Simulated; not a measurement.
# MoW: the cost of one run

Program: an electronic-structure code. Level of theory: DFT PBE, scalar-relativistic, plane waves, PAW. These are calculated values, not measurements.

### Step 1. The system as given

Symmetry: R-3m, No. 166, trigonal system. Conventional cell: a = 3.002 Å, b = 3.002 Å, c = 12.610 Å, α = 90.00°, β = 90.00°, γ = 120.00°. Around Mo (site symmetry -3m) lie 6 W at 2.72 Å and 6 Mo at 3.00 Å. Around W (site symmetry -3m) lie 6 Mo at 2.72 Å and 6 W at 3.00 Å.

Structure file:

```xyz
2
Lattice="1.5008 0.8665 4.2034 -1.5008 0.8665 4.2034 0.0000 -1.7330 4.2034" Properties=species:S:1:pos:R:3 pbc="T T T"
Mo    0.0000    0.0000    0.0000
W     0.0000    0.0000    6.3051
```

It is the end of an earlier relaxation with the same method, from a generated guess; it needn't be the stable form of this composition. At a tolerance of 0.05 Å it has space group R-3m (No. 166); it has 16.40 Å³/atom, an uncorrected energy of +0.39 eV/atom over the elements.

### Step 2. Static run: bands, density of states and charges

input.yaml

```yaml
crystal:
  lattice:
    - [1.5008110049, 0.8664936377, 4.2033670136]
    - [-1.5008110049, 0.8664936377, 4.2033670136]
    - [0.0, -1.7329872754, 4.2033670136]
  atoms:
    - { symbol: Mo, position: [0.0, 0.0, 0.0] }
    - { symbol: W, position: [0.5, 0.5, 0.5] }
basis:
  ecutwfc: 420
kpoints:
  mp_grid: { grid: [24, 24, 24] }
  band_path:
    path:
      - [[0.0, 0.0, 0.0], [0.5, 0.5, 0.5], [0.80500344, 0.19499656, 0.5]]
      - [[0.5, -0.19499656, 0.19499656], [0.5, 0.0, 0.0], [0.0, 0.0, 0.0], [0.34749828, -0.34749828, 0.0]]
      - [[0.65250172, 0.0, 0.34749828], [0.5, 0.0, 0.5], [0.0, 0.0, 0.0]]
    npoints: 14
hamiltonian:
  xc: pbe
scf:
  occupations: { method: gaussian, width: 0.1 }
  n_extra_bands: 6
output:
  forces: true
  stress: true
  eigenvalues: true
  populations: true
  dos: { projected: true, de: 0.02, nscf_kmesh: { grid: [29, 29, 29] } }
  bader: true
```

On the command line:

```
> dft run input.yaml --threads 1 --pin off --max-ram 2560MiB --backend cpu --events-out ev --progress --plain --runs-dir out
```

**Question.** How long does this run take on 1 thread of Intel Xeon 6975P-C (Granite Rapids), shared host, and how much memory does it need?

About 55 s, with a peak of 1.2 GiB.
